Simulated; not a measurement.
# RuCl2 (element-swapped structure): how the settings move a single-point run

Question: which choices in the input matter for RuCl2 (element-swapped structure)?

Program: an electronic-structure code. Level of theory: reference: DFT r2SCAN, plane waves, PAW, scalar-relativistic, no spin polarisation. These are calculated values, not measurements.

### 1 The structure to begin with

Symmetry: P-3m1, No. 164, trigonal system. Conventional cell: a = 3.630 Å, b = 3.630 Å, c = 5.807 Å, α = 90.00°, β = 90.00°, γ = 120.00°. Around Ru (site symmetry -3m) lie 6 Cl at 2.51 Å. Cl (site symmetry 3m) has 3 Ru at 2.51 Å as nearest neighbours.

Coordinates:

```
Ru Cl
1.0
     1.81505    3.14376    0.00000
    -1.81505    3.14376    0.00000
     0.00000    0.00000    5.80716
Ru Cl
1 2
Direct
  0.00000 0.00000 0.00000
  0.33333 0.33333 0.23900
  0.66667 0.66667 0.76100
```

### 2 Reference

Contents of input.yaml:

```yaml
crystal:
  lattice:
    - [1.81505287, 3.14376235, 0.0]
    - [-1.81505287, 3.14376235, 0.0]
    - [0.0, 0.0, 5.80715536]
  atoms:
    - { symbol: Ru, position: [0.0, 0.0, 0.0] }
    - { symbol: Cl, position: [0.33333, 0.33334, 0.239] }
    - { symbol: Cl, position: [0.66667, 0.66666, 0.761] }
  symmetry: { tolerance: 0.0003 }
kpoints:
  mp_grid: { grid: [6, 6, 3], shift: [0, 0, 0] }
magnetization:
  spin_polarized: false
scf:
  occupations: { method: fermi_dirac }
hamiltonian:
  pseudopotentials: { kind: paw }
  xc: r2scan
basis:
  ecutwfc: 500
output:
  forces: true
  stress: true
  eigenvalues: true
```

The run is started by

```sh
$ dft run input.yaml --threads 1 --pin off --max-ram 2560MiB --backend cpu --events-out ev --progress --plain --runs-dir out
```

The log of the run, shortened:

```text
Warning: the atoms were moved onto the symmetric positions of the space group found under crystal.symmetry.tolerance 3.0e-4 (fractional; no operation is sought that the atoms, as they stand in a round, miss by more than twice it, and no atom is moved by as much as it), and the run uses [...]
Warning: RAYON_NUM_THREADS=1 ignored (pool sized by the plan → 1); use --threads N
[...]
Pseudopotentials: kind: paw
Pseudopotential: Ru, paw, valence charge 16, recommended cutoff 500 eV (meta_gga), Ru.paw
Pseudopotential: Cl, paw, valence charge 7, recommended cutoff 500 eV (meta_gga), Cl.paw
Functional definition: r2SCAN
[...]
Crystal: 3 atoms, lattice volume = 66.272 Å³
Basis set: ecut = 500 eV, 1725 PW (Γ), exchange–correlation on 108×108×180 points (64 copies of the dense FFT grid, shifted against one another)
Bands: 19, of which v1, the nominal top of the filled ones, is band 15 counted from 1 (14 counted from 0)
Symmetry: 12 space group operations
Space group: P-3m1 (ITA 164), of the structure as read, at distance tolerance 1.2e-3 Å
k-points: 17 of 108
[...]
SCF iter   1: F=—  HF=-8059.119173 eV  |F-HF|=—  |Δ(HF+E_count)|=         —  Δρ=1.13e-2  dr2=3.89e-2  dr2_τ=1.74e-1  ethr=1.77e-3  ⟨swp⟩=5.4  Hψ=1550  notcnv=0
[...]
SCF iter   7: F=-8059.176425 eV  HF=-8059.176425 eV  |F-HF|=1.65e-8  |Δ(HF+E_count)|=   4.64e-7  Δρ=5.34e-6  dr2=2.01e-8  dr2_τ=2.34e-9  ethr=3.33e-10  ⟨swp⟩=6.2  Hψ=1490  notcnv=0
[...]
SCF converged after 7 iterations
Free energy (F): -8059.176425 eV
[...]
E sigma→0 (E₀):  -8059.175827 eV
Entropy (-TS):   -0.001196 eV (-0.399 meV/atom)
Fermi energy:    7.748161 eV
[...]
--- Forces (eV/Å), atoms counted from 1 ---
  atom   1  Ru    -0.00000000     0.00000000     0.00000000
  atom   2  Cl    -0.00000000     0.00000000    -1.32552161
  atom   3  Cl     0.00000000    -0.00000000     1.32552161
[...]
--- Stress (GPa, compression-positive) ---
       -7.377332      -0.000000      -0.000000
       -0.000000      -7.377332      -0.000000
       -0.000000       0.000000      -8.502105
  P = ⅓ Tr σ = -7.7523 GPa (-77.523 kbar)
--- Band table (eV; the first three rows and the last of 17) ---
  k-point 0: bands = ["-66.8848", "-36.1397", "-36.1229", "-36.1229", "-10.3023", "-9.4594", "0.7096", "2.0312", "2.0312", "3.8884", "3.8884", "4.1113", "6.0743", "6.0743", "6.5964", "8.6815", "8.6815", "11.1849", "12.7390"]
[...]
```

Wall time 1.7 s (1 thread, shared host); peak memory 0.51 GiB.

### 3 Changed: mp_grid.grid [3, 3, 2], occupations.width 0.025, preconditioner kerker

input.yaml, as its differences from that of step 2:

```diff
@@ -11,3 +11,3 @@
 kpoints:
-  mp_grid: { grid: [6, 6, 3], shift: [0, 0, 0] }
+  mp_grid: { grid: [3, 3, 2], shift: [0, 0, 0] }
 magnetization:
@@ -15,3 +15,4 @@
 scf:
-  occupations: { method: fermi_dirac }
+  occupations: { method: fermi_dirac, width: 0.025 }
+  mixing: { preconditioner: kerker }
 hamiltonian:
```

The run is started by

```sh
$ dft run input.yaml --threads 1 --pin off --max-ram 2560MiB --backend cpu --events-out ev --progress --plain --runs-dir out
```

The log of the run:

```text
Warning: the atoms were moved onto the symmetric positions of the space group found under crystal.symmetry.tolerance 3.0e-4 (fractional; no operation is sought that the atoms, as they stand in a round, miss by more than twice it, and no atom is moved by as much as it), and the run uses the moved positions. Before a round's move an operation carried an atom to 3.63e-5 Å from where it should land, the largest such distance. Atom 1 (counting from 0) moved farthest, by 2.10e-5 Å; the longest move in fractions of the cell, of whichever atom, is 0.02 of the tolerance, in 1 round. To run the atoms as typed, lower crystal.symmetry.tolerance until the operations that they miss are no longer found, or set crystal.symmetry.detect: false (a key that needs symmetry detection or time reversal refuses this as the deck is read). The positions used, in the order of the run's atom list: position: [0.0, 0.0, 0.0]; position: [0.33333333333333337, 0.33333333333333337, 0.239]; position: [0.6666666666666666, 0.6666666666666666, 0.761]; The lattice was moved too: crystal.lattice misses the space group found at crystal.symmetry.tolerance 3.0e-4 in a digit that the deck types, which is why this is a warning: making the lattice exact moves one of its numbers by a whole unit of that number's last typed decimal, or more. The operation that it misses by the most changes a squared length by the fraction 7.93e-7. The run uses the lattice that is a stretch of the typed one, with no rotation, onto the one that keeps every operation to a double's rounding (on a very oblique basis the stretch itself rounds by more); the deck's lattice vector that moved farthest moved by 8.31e-7 Å. To run the lattice as typed, set crystal.symmetry.tolerance under 7.92e-7, the least fraction by which an operation that the lattice misses changes a squared length (the same key also sets how far an atom may lie from its image, so lowering it can lose operations that the atoms keep only within it), or set crystal.symmetry.detect: false, as for the atoms. crystal.lattice made exact, in Å and degrees: [[1.8150524545204028, 3.1437630696319365, 0.0], [-1.8150524545204028, 3.1437630696319365, 0.0], [0.0, 0.0, 5.80715536]]. Pasted over the deck's crystal.lattice, beside positions in fractional coordinates, it runs the same cell (given as lengths and angles, that cell in the form's own orientation, a rigid turn of the misfit's size from the one run here, for which a checkpoint.post_process_only pass over this run's state can be refused: where this run relaxes nothing, give such a pass this deck's own crystal.lattice, as typed; behind a relaxation, as crystal.lattice, the state's own cell, identity.cell in its checkpoint.json), and a matrix so pasted ends this notice, except on a very skew basis of the lattice, where the rounding of the pasted numbers themselves can read as a misfit: the cell is then moved again, and that move is told again. The lattice as run is in this notice's lattice.as_run_ang field (Run.prep()["deck_notices"] in Python, the deck_notice line of an events file, deck_notices of dft run --dry-run=json, or deck_notices in record.json in the deck's checkpoint.write directory).
Warning: RAYON_NUM_THREADS=1 ignored (pool sized by the plan → 1); use --threads N
Engine: dft, x86_64-unknown-linux-gnu
Pseudopotentials: kind: paw
Pseudopotential: Ru, paw, valence charge 16, recommended cutoff 500 eV (meta_gga), Ru.paw
Pseudopotential: Cl, paw, valence charge 7, recommended cutoff 500 eV (meta_gga), Cl.paw
Functional definition: r2SCAN
  parameter k0 = 0.174
  parameter k1 = 0.065
  parameter a1 = 4.9479
  exchange = r2scan_x(k0 = k0, k1 = k1, a1 = a1)
  correlation = r2scan_c
Crystal: 3 atoms, lattice volume = 66.272 Å³
Basis set: ecut = 500 eV, 1725 PW (Γ), exchange–correlation on 108×108×180 points (64 copies of the dense FFT grid, shifted against one another)
Bands: 19, of which v1, the nominal top of the filled ones, is band 15 counted from 1 (14 counted from 0)
Symmetry: 12 space group operations
Space group: P-3m1 (ITA 164), of the structure as read, at distance tolerance 1.2e-3 Å
k-points: 6 of 18
Non-local potential: Ru, projectors of the file, l = 0: 3, l = 1: 2, l = 2: 2, l = 3: 1
Non-local potential: Cl, projectors of the file, l = 0: 2, l = 1: 2, l = 2: 2
PAW form: soft (Blöchl's): semilocal exchange-correlation on the pseudo side does not see the compensation charge
PAW frozen core: Ru, regenerated for the run's functional (the file was generated under x = pbe(κ = 0.804, μ = 0.2195149727645171), c = pbe(β = 0.06672455060314922))
PAW frozen core: Cl, regenerated for the run's functional (the file was generated under x = pbe(κ = 0.804, μ = 0.2195149727645171), c = pbe(β = 0.06672455060314922))
PAW one-centre angular grid: Ru, 590 points (default); XC on 160 Gauss nodes
PAW one-centre angular grid: Cl, 302 points (default); XC on 160 Gauss nodes
Initial density: superposition of atomic densities (neutral atoms: chi_scale 0, normalization atom), corrected by the library's trained network
Initial wavefunctions: pseudopotential atomic-orbital guess
Functional: x = r2scan, c = r2scan; τ floored in thin density (d = 2e-4 eV/Å³)
SCF iter   1: F=—  HF=-8059.131614 eV  |F-HF|=—  |Δ(HF+E_count)|=         —  Δρ=1.14e-2  dr2=3.75e-2  dr2_τ=1.74e-1  ethr=1.77e-3  ⟨swp⟩=6.2  Hψ=574  notcnv=0
SCF iter   2: F=—  HF=-8059.186965 eV  |F-HF|=—  |Δ(HF+E_count)|=   5.54e-2  Δρ=6.80e-3  dr2=1.25e-2  dr2_τ=1.12e-3  ethr=1.25e-4  ⟨swp⟩=2.7  Hψ=264  notcnv=0
SCF iter   3: F=—  HF=-8059.189361 eV  |F-HF|=—  |Δ(HF+E_count)|=   2.40e-3  Δρ=1.37e-3  dr2=3.14e-3  dr2_τ=2.25e-4  ethr=4.15e-5  ⟨swp⟩=2.3  Hψ=160  notcnv=0
SCF iter   4: F=—  HF=-8059.189041 eV  |F-HF|=—  |Δ(HF+E_count)|=   3.21e-4  Δρ=7.45e-4  dr2=6.05e-4  dr2_τ=1.50e-5  ethr=1.05e-5  ⟨swp⟩=2.0  Hψ=123  notcnv=0
SCF iter   5: F=—  HF=-8059.189025 eV  |F-HF|=—  |Δ(HF+E_count)|=   1.59e-5  Δρ=2.40e-4  dr2=1.41e-4  dr2_τ=7.61e-6  ethr=2.02e-6  ⟨swp⟩=2.7  Hψ=168  notcnv=0
SCF iter   6: F=—  HF=-8059.189024 eV  |F-HF|=—  |Δ(HF+E_count)|=   1.05e-6  Δρ=1.03e-4  dr2=7.02e-6  dr2_τ=3.85e-7  ethr=4.69e-7  ⟨swp⟩=2.2  Hψ=161  notcnv=0
SCF iter   7: F=—  HF=-8059.189022 eV  |F-HF|=—  |Δ(HF+E_count)|=   1.85e-6  Δρ=2.40e-5  dr2=3.94e-7  dr2_τ=3.46e-8  ethr=2.34e-8  ⟨swp⟩=2.5  Hψ=199  notcnv=0
SCF iter   8: F=-8059.189022 eV  HF=-8059.189022 eV  |F-HF|=3.92e-8  |Δ(HF+E_count)|=   3.82e-7  Δρ=7.16e-6  dr2=4.22e-8  dr2_τ=1.52e-9  ethr=3.33e-10  ⟨swp⟩=5.3  Hψ=532  notcnv=0
SCF 1 converged in 8 iterations: F = -8059.189022 eV  dr2 = 4.22e-8
SCF converged after 8 iterations
Free energy (F): -8059.189022 eV
Harris-Foulkes:  -8059.189022 eV  (|F-HF|=3.92e-8)
Internal energy: -8059.189022 eV  (E = F + TS)
E sigma→0 (E₀):  -8059.189022 eV
Fermi energy:    7.822248 eV
--- Per-component energies (eV) ---
  E_band       = -322.582697
  E_kinetic    = 832.011187
  E_local      = -3155.328984  (includes V_loc(G=0)·N_el)
  E_nonlocal   = 404.932509
  E_hartree    = 1157.447031
  E_xc         = -388.536917
  E_vxc        = -528.596833  (∫ρ·V_xc dr)
  E_paw        = -4814.107104  (= ΣΔE_a)
  E_vpaw       = -221.948356  (= ΣTr[D̂ρ^β])
  E_aug_tail   = 0.000133  (compensation charges beyond the density's cutoff)
  E_vtau       = 31.456940  (kinetic-family band-sum trace: ∫τ·v_τ [+ j·A + Jᵃ·Aᵃ] dr)
  E_ewald      = -2095.023107
  E_core_change = -0.583769  (= ΣΔE_core)
  E_smearing   = -0.000000  (= −TS)
  E_closure    = -0.000000  (closes the sum)
  Σ components = -8059.189022   (vs F -8059.189022, Δ=0.00e0)
--- Forces (eV/Å), atoms counted from 1 ---
  atom   1  Ru     0.00000000    -0.00000000     0.00000000
  atom   2  Cl    -0.00000000     0.00000000    -1.29585765
  atom   3  Cl     0.00000000    -0.00000000     1.29585765
  max |Σ_I F_I| component: 6.94e-18 eV/Å
--- Stress (GPa, compression-positive) ---
       -7.603782      -0.000000      -0.000000
       -0.000000      -7.603782      -0.000000
       -0.000000       0.000000      -8.352834
  P = ⅓ Tr σ = -7.8535 GPa (-78.535 kbar)
--- Band table (eV; the first three rows and the last of 6) ---
  k-point 0: bands = ["-66.8784", "-36.1349", "-36.1164", "-36.1164", "-10.3084", "-9.4658", "0.7046", "2.0289", "2.0289", "3.8840", "3.8840", "4.1035", "6.0775", "6.0775", "6.5992", "8.6832", "8.6832", "11.1828", "12.7370"]
  k-point 1: bands = ["-66.8784", "-36.1349", "-36.1163", "-36.1163", "-10.1416", "-9.6731", "1.4897", "2.0699", "2.0699", "2.8695", "3.7917", "3.7917", "6.0666", "6.0666", "6.7237", "8.8210", "8.8210", "12.7254", "12.8682"]
  k-point 2: bands = ["-66.8770", "-36.1445", "-36.1300", "-36.1231", "-9.8065", "-9.4742", "1.2141", "1.7762", "1.8580", "2.2340", "3.0594", "3.3249", "5.9829", "6.7462", "6.9669", "8.8184", "8.8460", "13.6144", "13.9234"]
  k-point 5: bands = ["-66.8762", "-36.1425", "-36.1425", "-36.1276", "-9.5018", "-9.5018", "1.3847", "1.3847", "1.5483", "2.4199", "2.7005", "2.7005", "6.4534", "6.8014", "6.8014", "8.9574", "8.9574", "14.5904", "14.9767"]
```

Wall time 1.2 s (1 thread, shared host); peak memory 0.48 GiB.

Changing the k-point mesh, smearing and mixing moves the energy by -4.4 meV/atom (σ→0 values), and the gap on the mesh goes from 1.41 to 1.67 eV and the largest force goes from 1.33 to 1.30 eV/Å. More than one kind of setting changed, and this run alone doesn't tell their shares apart. A gap read on a mesh depends on which points the mesh holds, and a coarse mesh shifts the density too. The variant is not converged in its settings.

[end of part 1 of 2]
